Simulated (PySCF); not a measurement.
# From one method to the next for SnH

What do other methods print for SnH?

Computed with PySCF 2.14.0. Level: each script names its method and basis.

5 further runs of the same task are left out: 1 for a known fault of the program, 4 that didn't finish.

**1. The system as given**

SnH: 2 atoms, charge 0, spin multiplicity 2.

Bond lengths: Sn1–H2 1.503 Å.

**2. The base run**

input.py reads:

```python
from pyscf import gto, scf, mcscf, mrpt

mol = gto.M(
    atom='Sn 0 0 0; H 0 0 1.503',
    basis='def2-svp',
    ecp={'Sn': 'def2-svp'},
    charge=0,
    spin=1,
    verbose=4,
)
mf = scf.ROHF(mol)
mf.kernel()
mc = mcscf.CASSCF(mf, 6, 7)
mc.kernel()
mc.analyze()
mrpt.NEVPT(mc).kernel()
mf.dip_moment()
print('orbital energies (hartree):', mf.mo_energy[..., max(0, mol.nelec[1]-3):mol.nelec[0]+3].round(4))
```

The run is started by

```bash
$ OMP_NUM_THREADS=1 python input.py
```

The log of the run:

```text
PySCF version 2.14.0

[INPUT] verbose = 4
[INPUT] num. atoms = 2
[INPUT] num. electrons = 23
[INPUT] charge = 0
[INPUT] spin (= nelec alpha-beta = 2S) = 1
[INPUT] symmetry False subgroup None
[INPUT] Mole.unit = angstrom
[INPUT] Symbol           X                Y                Z      unit          X                Y                Z       unit  Magmom
[INPUT]  1 Sn     0.000000000000   0.000000000000   0.000000000000 AA    0.000000000000   0.000000000000   0.000000000000 Bohr   0.0
[INPUT]  2 H      0.000000000000   0.000000000000   1.503000000000 AA    0.000000000000   0.000000000000   2.840258365221 Bohr   0.0

nuclear repulsion = 7.74577421173653
number of shells = 13
number of NR pGTOs = 68
number of NR cGTOs = 31
basis = def2-svp
ecp = {'Sn': 'def2-svp'}

******** <class 'pyscf.scf.rohf.ROHF'> ********
method = ROHF
initial guess = minao
damping factor = 0
level_shift factor = 0
DIIS = <class 'pyscf.scf.diis.CDIIS'>
diis_start_cycle = 1
diis_space = 8
diis_damp = 0
SCF conv_tol = 1e-09
SCF conv_tol_grad = None
SCF max_cycles = 50
direct_scf = True
direct_scf_tol = 1e-13
num. doubly occ = 11  num. singly occ = 1
Set gradient conv threshold to 3.16228e-05
init E= -190.651004773246

WARN: HOMO -0.666760469413635 >= LUMO -0.666760469413624

cycle= 1 E= -213.488058949241  delta_E= -22.8  |g|=  1.3  |ddm|= 4.18
  HOMO = 0.0187579970077287  LUMO = 0.0794441549463283  gap/eV = 1.65135
cycle= 2 E= -213.845760775818  delta_E= -0.358  |g|= 0.439  |ddm|= 2.19
  HOMO = -0.0908126490420917  LUMO = 0.00658996521344068  gap/eV = 2.65046
cycle= 3 E= -213.870774579656  delta_E= -0.025  |g|= 0.0178  |ddm|= 0.295
  HOMO = -0.100372212975507  LUMO = 0.00137078861077367  gap/eV = 2.76857
cycle= 4 E= -213.871072049307  delta_E= -0.000297  |g|= 0.0051  |ddm|= 0.0627
  HOMO = -0.100699120008123  LUMO = 0.00071134529085537  gap/eV = 2.75952
cycle= 5 E= -213.871102151307  delta_E= -3.01e-05  |g|= 0.000405  |ddm|= 0.026
  HOMO = -0.100705484016813  LUMO = 0.000717891085111333  gap/eV = 2.75987
cycle= 6 E= -213.871102283249  delta_E= -1.32e-07  |g|= 7.51e-05  |ddm|= 0.00175
  HOMO = -0.100708985943012  LUMO = 0.000713313374458124  gap/eV = 2.75984
cycle= 7 E= -213.871102288091  delta_E= -4.84e-09  |g|= 1.35e-05  |ddm|= 0.000319
  HOMO = -0.10070999517556  LUMO = 0.000712271050252511  gap/eV = 2.75984
cycle= 8 E= -213.871102288258  delta_E= -1.67e-10  |g|= 2.29e-06  |ddm|= 6.22e-05
  HOMO = -0.100710160037273  LUMO = 0.000712223121838385  gap/eV = 2.75984
Extra cycle  E= -213.871102288263  delta_E= -4.46e-12  |g|= 7.93e-07  |ddm|= 7.57e-06
converged SCF energy = -213.871102288263

******** <class 'pyscf.mcscf.mc1step.CASSCF'> ********
CAS (4e+3e, 6o), ncore = 8, nvir = 17
max_cycle_macro = 50
max_cycle_micro = 4
conv_tol = 1e-07
conv_tol_grad = None
orbital rotation max_stepsize = 0.02
orbital rotation threshold for CI restart = 0.01
augmented hessian ah_max_cycle = 30
augmented hessian ah_conv_tol = 1e-12
augmented hessian ah_linear dependence = 1e-14
augmented hessian ah_level shift = 1e-08
augmented hessian ah_start_tol = 2.5
augmented hessian ah_start_cycle = 3
augmented hessian ah_grad_trust_region = 3
kf_trust_region = 3
kf_interval = 4
ci_response_space = 4
ci_grad_trust_region = 3
with_dep4 0
natorb = False
canonicalization = True
sorting_mo_energy = False
ao2mo_level = 2
internal_rotation = False
******** <class 'pyscf.fci.direct_spin1.FCISolver'> ********
max. cycles = 50
conv_tol = 1e-08
davidson only = False
linear dependence = 1e-12
level shift = 0.001
max iter space = 12
nroots = 1
pspace_size = 400
spin = None
CASCI E = -213.879873965063  S^2 = 0.7500000
Set conv_tol_grad to 0.000316228
macro iter   1 ( 21 JK    4 micro), CASSCF E = -213.895274746521  dE = -1.54007815e-02  S^2 = 0.7500000
               |grad[o]|=0.0162  |grad[c]|=0.0209  |ddm|=0.0529  |maxRot[o]|=0.298
macro iter   2 ( 21 JK    4 micro), CASSCF E = -213.899093909997  dE = -3.81916348e-03  S^2 = 0.7500000
               |grad[o]|=0.0177  |grad[c]|=0.0111  |ddm|=0.0069  |maxRot[o]|=0.242
macro iter   3 ( 18 JK    4 micro), CASSCF E = -213.899230132337  dE = -1.36222340e-04  S^2 = 0.7500000
               |grad[o]|=0.00267  |grad[c]|=0.00128  |ddm|=0.00412  |maxRot[o]|=0.0612
macro iter   4 (  6 JK    2 micro), CASSCF E = -213.899234773597  dE = -4.64126012e-06  S^2 = 0.7500000
               |grad[o]|=0.000801  |grad[c]|=0.00224  |ddm|=0.000463  |maxRot[o]|= 0.05
macro iter   5 (  3 JK    1 micro), CASSCF E = -213.899235607875  dE = -8.34278268e-07  S^2 = 0.7500000
               |grad[o]|=0.000305  |grad[c]|=0.000521  |ddm|=0.000315  |maxRot[o]|=0.0163
macro iter   6 (  3 JK    1 micro), CASSCF E = -213.899235703036  dE = -9.51609138e-08  S^2 = 0.7500000
               |grad[o]|=0.000114  |grad[c]|=0.000172  |ddm|=0.000129  |maxRot[o]|=0.0013
1-step CASSCF converged in   6 macro ( 72 JK  16 micro) steps
CASSCF canonicalization
Density matrix diagonal elements [1.99989449 1.97822604 1.9483278  1.00007976 0.05213188 0.02134005]
CASSCF energy = -213.899235703036
CASCI E = -213.899235703036  E(CI) = -12.7771271651721  S^2 = 0.7500000
Natural occ [1.99989485 1.98267605 1.94403121 1.00007939 0.05213188 0.02118662]
Natural orbital (expansion on meta-Lowdin AOs) in CAS space
               #1        #2        #3        #4        #5
0 Sn 4s          0.00000   0.01223   0.02021   0.00000   0.00000
0 Sn 5s         -0.00000  -0.47718  -0.84522   0.00000  -0.00000
0 Sn 6s         -0.00000   0.10715  -0.02610   0.00000  -0.00000
0 Sn 7s          0.00000   0.00453   0.09423  -0.00000   0.00000
0 Sn 4px        -0.00000  -0.01216  -0.00479  -0.00000   0.00000
0 Sn 4py        -0.02483  -0.00000   0.00000   0.09892   0.01197
0 Sn 4pz         0.00241   0.00000   0.00000  -0.00962   0.12305
0 Sn 5px        -0.00000   0.13987  -0.12885   0.00000   0.00000
0 Sn 5py        -0.05185  -0.00000  -0.00000  -0.04064  -0.00485
0 Sn 5pz         0.00504   0.00000   0.00000   0.00395  -0.04985
0 Sn 6px         0.00000   0.07897  -0.08186   0.00000   0.00000
0 Sn 6py         0.00266   0.00000  -0.00000  -0.98487  -0.08845
0 Sn 6pz         0.00026  -0.00000   0.00000  -0.09579   0.90937
0 Sn 7px         0.00000   0.18364  -0.27095  -0.00000   0.00000
0 Sn 7py        -0.00143  -0.00000   0.00000   0.00222  -0.02448
0 Sn 7pz         0.00014   0.00000  -0.00000  -0.00022  -0.25174
0 Sn 4dxy       -0.09057  -0.00000   0.00000   0.00124   0.09396
0 Sn 4dyz       -0.00000  -0.08620   0.01871  -0.00000   0.00000
0 Sn 4dz^2      -0.93123  -0.00000   0.00000   0.01280  -0.00914
0 Sn 4dxz       -0.00000   0.03011   0.06611   0.00000   0.00000
0 Sn 4dx2-y2     0.00000   0.00598   0.01481  -0.00000   0.00000
0 Sn 5dxy       -0.03263  -0.00000   0.00000  -0.00197  -0.27058
0 Sn 5dyz       -0.00000  -0.02454   0.02700   0.00000  -0.00000
0 Sn 5dz^2      -0.33549  -0.00000   0.00000  -0.02024   0.02632
0 Sn 5dxz       -0.00000   0.00674   0.03785   0.00000  -0.00000
0 Sn 5dx2-y2    -0.00000  -0.00095   0.00213   0.00000   0.00000
1 H 1s          -0.00000   0.82764  -0.38385   0.00000  -0.00000
1 H 2s          -0.00000   0.02909  -0.14103  -0.00000   0.00000
1 H 2px          0.08706   0.00000   0.00000   0.09301   0.00243
1 H 2py         -0.00847  -0.00000   0.00000  -0.00905   0.02503
1 H 2pz          0.00000  -0.07822   0.06749  -0.00000  -0.00000
               #6
0 Sn 4s         -0.01325
0 Sn 5s          0.20297
0 Sn 6s         -0.06811
0 Sn 7s          0.01591
0 Sn 4px        -0.10023
0 Sn 4py        -0.00000
0 Sn 4pz         0.00000
0 Sn 5px        -0.08266
0 Sn 5py         0.00000
0 Sn 5pz        -0.00000
0 Sn 6px        -0.24577
0 Sn 6py         0.00000
0 Sn 6pz         0.00000
0 Sn 7px        -0.67865
0 Sn 7py         0.00000
0 Sn 7pz        -0.00000
0 Sn 4dxy        0.00000
0 Sn 4dyz       -0.20031
0 Sn 4dz^2      -0.00000
0 Sn 4dxz       -0.02619
0 Sn 4dx2-y2     0.00048
0 Sn 5dxy       -0.00000
0 Sn 5dyz        0.05890
0 Sn 5dz^2       0.00000
0 Sn 5dxz        0.07269
0 Sn 5dx2-y2     0.01517
1 H 1s           0.32163
1 H 2s          -0.50079
1 H 2px         -0.00000
1 H 2py          0.00000
1 H 2pz          0.10886
<mo_coeff-mcscf|mo_coeff-hf>  1      1        0.99999952
<mo_coeff-mcscf|mo_coeff-hf>  2      2        0.99999974
<mo_coeff-mcscf|mo_coeff-hf>  3      4        0.99999801
<mo_coeff-mcscf|mo_coeff-hf>  4      3        0.99807735
<mo_coeff-mcscf|mo_coeff-hf>  5      6        0.99999999
<mo_coeff-mcscf|mo_coeff-hf>  6      7        0.99999740
<mo_coeff-mcscf|mo_coeff-hf>  7      5        0.99503287
<mo_coeff-mcscf|mo_coeff-hf>  8      8        0.99685083
<mo_coeff-mcscf|mo_coeff-hf>  9      9        0.99807727
<mo_coeff-mcscf|mo_coeff-hf>  10     10       0.99701302
<mo_coeff-mcscf|mo_coeff-hf>  11     11       0.99509031
<mo_coeff-mcscf|mo_coeff-hf>  12     12       0.99998135
<mo_coeff-mcscf|mo_coeff-hf>  13     13       0.87432781
<mo_coeff-mcscf|mo_coeff-hf>  14     14       0.68621134
<mo_coeff-mcscf|mo_coeff-hf>  14     23      -0.41279133
<mo_coeff-mcscf|mo_coeff-hf>  14     24       0.55311842
<mo_coeff-mcscf|mo_coeff-hf>  15     15       0.95320236
<mo_coeff-mcscf|mo_coeff-hf>  16     13      -0.45261209
<mo_coeff-mcscf|mo_coeff-hf>  16     17       0.84752539
<mo_coeff-mcscf|mo_coeff-hf>  17     16       0.93478468
<mo_coeff-mcscf|mo_coeff-hf>  18     18       0.99999507
<mo_coeff-mcscf|mo_coeff-hf>  19     19       0.90433693
<mo_coeff-mcscf|mo_coeff-hf>  20     14       0.50423043
<mo_coeff-mcscf|mo_coeff-hf>  20     21       0.44941386
<mo_coeff-mcscf|mo_coeff-hf>  20     23       0.59867368
<mo_coeff-mcscf|mo_coeff-hf>  21     20       0.99997995
<mo_coeff-mcscf|mo_coeff-hf>  22     22       0.99999999
<mo_coeff-mcscf|mo_coeff-hf>  23     21       0.88691701
<mo_coeff-mcscf|mo_coeff-hf>  24     23       0.55474509
<mo_coeff-mcscf|mo_coeff-hf>  24     24       0.78188786
<mo_coeff-mcscf|mo_coeff-hf>  25     25       0.99996590
<mo_coeff-mcscf|mo_coeff-hf>  26     26       0.99999974
<mo_coeff-mcscf|mo_coeff-hf>  27     27       0.99954455
<mo_coeff-mcscf|mo_coeff-hf>  28     28       0.99999890
<mo_coeff-mcscf|mo_coeff-hf>  29     29       1.00000000
<mo_coeff-mcscf|mo_coeff-hf>  30     30       0.99999905
<mo_coeff-mcscf|mo_coeff-hf>  31     31       0.99999998
** Largest CI components **
  [alpha occ-orbitals] [beta occ-orbitals]            CI coefficient
  [0 1 2 3]            [0 1 2]                         0.981157353333
  [0 1 3 4]            [0 1 4]                         0.126549727716
 ** Mulliken pop on meta-lowdin orthogonal AOs  **
 ** Mulliken pop  **
pop of  0 Sn 4s           1.79177
pop of  0 Sn 5s           1.85597
pop of  0 Sn 6s           0.09938
pop of  0 Sn 7s           0.14744
pop of  0 Sn 4px          0.02538
pop of  0 Sn 4py          0.40229
pop of  0 Sn 4pz          0.39240
pop of  0 Sn 5px          1.84774
pop of  0 Sn 5py          1.60888
pop of  0 Sn 5pz          1.60830
pop of  0 Sn 6px          0.15898
pop of  0 Sn 6py          0.97058
pop of  0 Sn 6pz          0.05241
pop of  0 Sn 7px          0.28860
pop of  0 Sn 7py          0.00020
pop of  0 Sn 7pz          0.00351
pop of  0 Sn 4dxy         1.75889
pop of  0 Sn 4dyz         1.77468
pop of  0 Sn 4dz^2        1.75672
pop of  0 Sn 4dxz         1.76011
pop of  0 Sn 4dx2-y2      1.99881
pop of  0 Sn 5dxy         0.23018
pop of  0 Sn 5dyz         0.14454
pop of  0 Sn 5dz^2        0.22844
pop of  0 Sn 5dxz         0.24001
pop of  0 Sn 5dx2-y2      0.00120
pop of  1 H 1s            1.71850
pop of  1 H 2s            0.05091
pop of  1 H 2px           0.02399
pop of  1 H 2py           0.01531
pop of  1 H 2pz           0.04388
 ** Mulliken atomic charges  **
charge of    0Sn =      0.85259
charge of    1H =     -0.85259
Mulliken spin population analysis on meta-Lowdin AOs:
 ** Mulliken pop on meta-lowdin orthogonal AOs  **
 ** Mulliken pop  **
pop of  0 Sn 4s           0.00002
pop of  0 Sn 5s           0.01084
pop of  0 Sn 6s           0.00041
pop of  0 Sn 7s          -0.00004
pop of  0 Sn 4px         -0.00007
pop of  0 Sn 4py          0.00977
pop of  0 Sn 4pz          0.00009
pop of  0 Sn 5px          0.00044
pop of  0 Sn 5py          0.00165
pop of  0 Sn 5pz          0.00002
pop of  0 Sn 6px          0.00077
pop of  0 Sn 6py          0.96795
pop of  0 Sn 6pz          0.00916
pop of  0 Sn 7px          0.00375
pop of  0 Sn 7py          0.00000
pop of  0 Sn 7pz          0.00000
pop of  0 Sn 4dxy         0.00000
pop of  0 Sn 4dyz        -0.00091
pop of  0 Sn 4dz^2        0.00019
pop of  0 Sn 4dxz         0.00009
pop of  0 Sn 4dx2-y2     -0.00000
pop of  0 Sn 5dxy         0.00000
pop of  0 Sn 5dyz         0.00005
pop of  0 Sn 5dz^2        0.00041
pop of  0 Sn 5dxz        -0.00009
pop of  0 Sn 5dx2-y2      0.00000
pop of  1 H 1s           -0.01309
pop of  1 H 2s           -0.00047
pop of  1 H 2px           0.00863
pop of  1 H 2py           0.00008
pop of  1 H 2pz           0.00035
 ** Mulliken atomic charges  **
charge of    0Sn =     20.99550
charge of    1H =      1.00450
spop of 0 Sn 4s         0.00002
spop of 0 Sn 5s         0.01084
spop of 0 Sn 6s         0.00041
spop of 0 Sn 7s        -0.00004
spop of 0 Sn 4px       -0.00007
spop of 0 Sn 4py        0.00977
spop of 0 Sn 4pz        0.00009
spop of 0 Sn 5px        0.00044
spop of 0 Sn 5py        0.00165
spop of 0 Sn 5pz        0.00002
spop of 0 Sn 6px        0.00077
spop of 0 Sn 6py        0.96795
spop of 0 Sn 6pz        0.00916
spop of 0 Sn 7px        0.00375
spop of 0 Sn 7py        0.00000
spop of 0 Sn 7pz        0.00000
spop of 0 Sn 4dxy       0.00000
spop of 0 Sn 4dyz      -0.00091
spop of 0 Sn 4dz^2      0.00019
spop of 0 Sn 4dxz       0.00009
spop of 0 Sn 4dx2-y2   -0.00000
spop of 0 Sn 5dxy       0.00000
spop of 0 Sn 5dyz       0.00005
spop of 0 Sn 5dz^2      0.00041
spop of 0 Sn 5dxz      -0.00009
spop of 0 Sn 5dx2-y2    0.00000
spop of 1 H 1s         -0.01309
spop of 1 H 2s         -0.00047
spop of 1 H 2px         0.00863
spop of 1 H 2py         0.00008
spop of 1 H 2pz         0.00035
Mulliken atomic spins:
spin of  0Sn =      1.00450
spin of  1H =     -0.00450

******** <class 'pyscf.mrpt.nevpt2.NEVPT'> ********
NEVPT2 (4e+3e, 6o), ncore = 8, nvir = 17
root = 0
Natural occ [1.99989485 1.98267605 1.94403121 1.00007939 0.05213188 0.02118662]
Natural orbital (expansion on meta-Lowdin AOs) in CAS space
               #1        #2        #3        #4        #5
0 Sn 4s          0.00000   0.01223   0.02021   0.00000   0.00000
0 Sn 5s         -0.00000  -0.47718  -0.84522   0.00000  -0.00000
0 Sn 6s         -0.00000   0.10715  -0.02610   0.00000  -0.00000
0 Sn 7s          0.00000   0.00453   0.09423  -0.00000   0.00000
0 Sn 4px        -0.00000  -0.01216  -0.00479  -0.00000   0.00000
0 Sn 4py        -0.02483  -0.00000   0.00000   0.09892   0.01197
0 Sn 4pz         0.00241   0.00000   0.00000  -0.00962   0.12305
0 Sn 5px        -0.00000   0.13987  -0.12885   0.00000   0.00000
0 Sn 5py        -0.05185  -0.00000  -0.00000  -0.04064  -0.00485
0 Sn 5pz         0.00504   0.00000   0.00000   0.00395  -0.04985
0 Sn 6px         0.00000   0.07897  -0.08186   0.00000   0.00000
0 Sn 6py         0.00266   0.00000  -0.00000  -0.98487  -0.08845
0 Sn 6pz         0.00026  -0.00000   0.00000  -0.09579   0.90937
0 Sn 7px         0.00000   0.18364  -0.27095  -0.00000   0.00000
0 Sn 7py        -0.00143  -0.00000   0.00000   0.00222  -0.02448
0 Sn 7pz         0.00014   0.00000  -0.00000  -0.00022  -0.25174
0 Sn 4dxy       -0.09057  -0.00000   0.00000   0.00124   0.09396
0 Sn 4dyz       -0.00000  -0.08620   0.01871  -0.00000   0.00000
0 Sn 4dz^2      -0.93123  -0.00000   0.00000   0.01280  -0.00914
0 Sn 4dxz       -0.00000   0.03011   0.06611   0.00000   0.00000
0 Sn 4dx2-y2     0.00000   0.00598   0.01481  -0.00000   0.00000
0 Sn 5dxy       -0.03263  -0.00000   0.00000  -0.00197  -0.27058
0 Sn 5dyz       -0.00000  -0.02454   0.02700   0.00000  -0.00000
0 Sn 5dz^2      -0.33549  -0.00000   0.00000  -0.02024   0.02632
0 Sn 5dxz       -0.00000   0.00674   0.03785   0.00000  -0.00000
0 Sn 5dx2-y2    -0.00000  -0.00095   0.00213   0.00000   0.00000
1 H 1s          -0.00000   0.82764  -0.38385   0.00000  -0.00000
1 H 2s          -0.00000   0.02909  -0.14103  -0.00000   0.00000
1 H 2px          0.08706   0.00000   0.00000   0.09301   0.00243
1 H 2py         -0.00847  -0.00000   0.00000  -0.00905   0.02503
1 H 2pz          0.00000  -0.07822   0.06749  -0.00000  -0.00000
               #6
0 Sn 4s         -0.01325
0 Sn 5s          0.20297
0 Sn 6s         -0.06811
0 Sn 7s          0.01591
0 Sn 4px        -0.10023
0 Sn 4py        -0.00000
0 Sn 4pz         0.00000
0 Sn 5px        -0.08266
0 Sn 5py         0.00000
0 Sn 5pz        -0.00000
0 Sn 6px        -0.24577
0 Sn 6py         0.00000
0 Sn 6pz         0.00000
0 Sn 7px        -0.67865
0 Sn 7py         0.00000
0 Sn 7pz        -0.00000
0 Sn 4dxy        0.00000
0 Sn 4dyz       -0.20031
0 Sn 4dz^2      -0.00000
0 Sn 4dxz       -0.02619
0 Sn 4dx2-y2     0.00048
0 Sn 5dxy       -0.00000
0 Sn 5dyz        0.05890
0 Sn 5dz^2       0.00000
0 Sn 5dxz        0.07269
0 Sn 5dx2-y2     0.01517
1 H 1s           0.32163
1 H 2s          -0.50079
1 H 2px         -0.00000
1 H 2py          0.00000
1 H 2pz          0.10886
<CAS-nat-orb|mo-hf>  9      9        0.99807709
<CAS-nat-orb|mo-hf>  10     10       0.94021137
<CAS-nat-orb|mo-hf>  11     11       0.93840508
<CAS-nat-orb|mo-hf>  12     12       0.99998116
<CAS-nat-orb|mo-hf>  13     13       0.87432781
<CAS-nat-orb|mo-hf>  14     14       0.68615721
<CAS-nat-orb|mo-hf>  14     23      -0.41278806
<CAS-nat-orb|mo-hf>  14     24       0.55318192
Sr    (-1)',   E = -0.01700879505761
Si    (+1)',   E = -0.00076260940979
Sijrs (0)  ,   E = -0.01611402089606
Sijr  (+1) ,   E = -0.00464988884306
Srsi  (-1) ,   E = -0.01144499670282
Srs   (-2) ,   E = -0.01876064139111
Sij   (+2) ,   E = -0.00048763797835
Sir   (0)' ,   E = -0.00592479836260
Nevpt2 Energy = -0.075153388641401
Dipole moment(X, Y, Z, Debye):  0.00000, -0.00000,  0.68415
orbital energies (hartree): [-1.2953e+00 -6.1490e-01 -3.4580e-01 -1.0070e-01  7.0000e-04  1.6730e-01
  2.6700e-01]
```

It took 1.7 s on 1 thread of Arm Neoverse V2, shared host; peak memory 0.12 GiB.

It gives: E(SCF) = -213.871102 Eh, 8 cycles, E(CAS) − E(SCF) = -0.02813 Eh, NEVPT2 = -0.07515 Eh, μ = 0.68 D (of the SCF density).

The bond length is a typed value, not an optimised one.

Natural occupations of the active orbitals: 2.00, 1.98, 1.94, 1.00, 0.05, 0.02. All lie within 0.1 of a whole number.

**3. MP2 (UHF)**

Edit 1 changes step after the SCF: nevpt2 → mp2; SCF type: ROHF → UHF.

input.py reads:

```python
from pyscf import gto, scf, mp

mol = gto.M(
    atom='Sn 0 0 0; H 0 0 1.503',
    basis='def2-svp',
    ecp={'Sn': 'def2-svp'},
    charge=0,
    spin=1,
    verbose=4,
)
mf = scf.UHF(mol)
mf.kernel()
mp.MP2(mf).kernel()
mf.dip_moment()
print('orbital energies (hartree):', [e[max(0, n-3):n+3].round(4) for e, n in zip(mf.mo_energy, mol.nelec)])
```

The run is started by

```bash
$ OMP_NUM_THREADS=1 python input.py
```

The log of the run:

```text
[... 20 set-up lines left out, the same as in an earlier log ...]
******** <class 'pyscf.scf.uhf.UHF'> ********
method = UHF
[... 12 set-up lines left out, the same as in an earlier log ...]
number electrons alpha = 12  beta = 11
[... 1 set-up line left out, the same as in an earlier log ...]
init E= -190.651004773246

[... the frontier-level lines of each cycle are left out ...]

cycle= 1 E= -213.488058949241  delta_E= -22.8  |g|= 0.949  |ddm|= 4.18
cycle= 2 E= -213.854191384545  delta_E= -0.366  |g|= 0.299  |ddm|=  2.1
cycle= 3 E= -213.873729318227  delta_E= -0.0195  |g|= 0.0167  |ddm|= 0.222
cycle= 4 E= -213.874182916219  delta_E= -0.000454  |g|= 0.00575  |ddm|= 0.0674
cycle= 5 E= -213.87424540608  delta_E= -6.25e-05  |g|= 0.00134  |ddm|= 0.0308
cycle= 6 E= -213.874249378995  delta_E= -3.97e-06  |g|= 0.000444  |ddm|= 0.00807
cycle= 7 E= -213.874249893677  delta_E= -5.15e-07  |g|= 0.000119  |ddm|= 0.00348
cycle= 8 E= -213.87424993315  delta_E= -3.95e-08  |g|= 4.95e-05  |ddm|= 0.000638
cycle= 9 E= -213.874249941442  delta_E= -8.29e-09  |g|= 1.98e-05  |ddm|= 0.00029
cycle= 10 E= -213.874249942981  delta_E= -1.54e-09  |g|= 2.6e-06  |ddm|= 0.000176
cycle= 11 E= -213.874249943  delta_E= -1.96e-11  |g|= 6.41e-07  |ddm|= 1.86e-05
Extra cycle  E= -213.874249943001  delta_E= -5.97e-13  |g|= 3.1e-07  |ddm|= 2.2e-06
converged SCF energy = -213.874249943001  <S^2> = 0.76124762  2S+1 = 2.0112162

******** <class 'pyscf.mp.ump2.UMP2'> ********
nocc = (np.int64(12), np.int64(11)), nmo = (31, 31)
E(UMP2) = -213.969889158714  E_corr = -0.0956392157127219
E(SCS-UMP2) = -213.970519279207  E_corr = -0.0962693362056968
E_corr(same-spin) = -0.0213435261341186
E_corr(oppo-spin) = -0.0742956895786033
Dipole moment(X, Y, Z, Debye):  0.00000,  0.00000,  0.67608
orbital energies (hartree): [array([-0.6373, -0.357 , -0.2592, -0.0063,  0.159 ,  0.2598]), array([-1.292 , -0.5945, -0.3338,  0.0084,  0.0475,  0.176 ])]
```

Wall time 0.68 s (1 thread of Arm Neoverse V2, shared host).

Outcome: E(SCF) = -213.874250 Eh (-0.0857 eV from the base), 11 cycles, E(MP2) − E(SCF) = -0.09564 Eh, ⟨S²⟩ = 0.761, μ = 0.68 D (of the SCF density).

(Continued in part 2 of 2.)
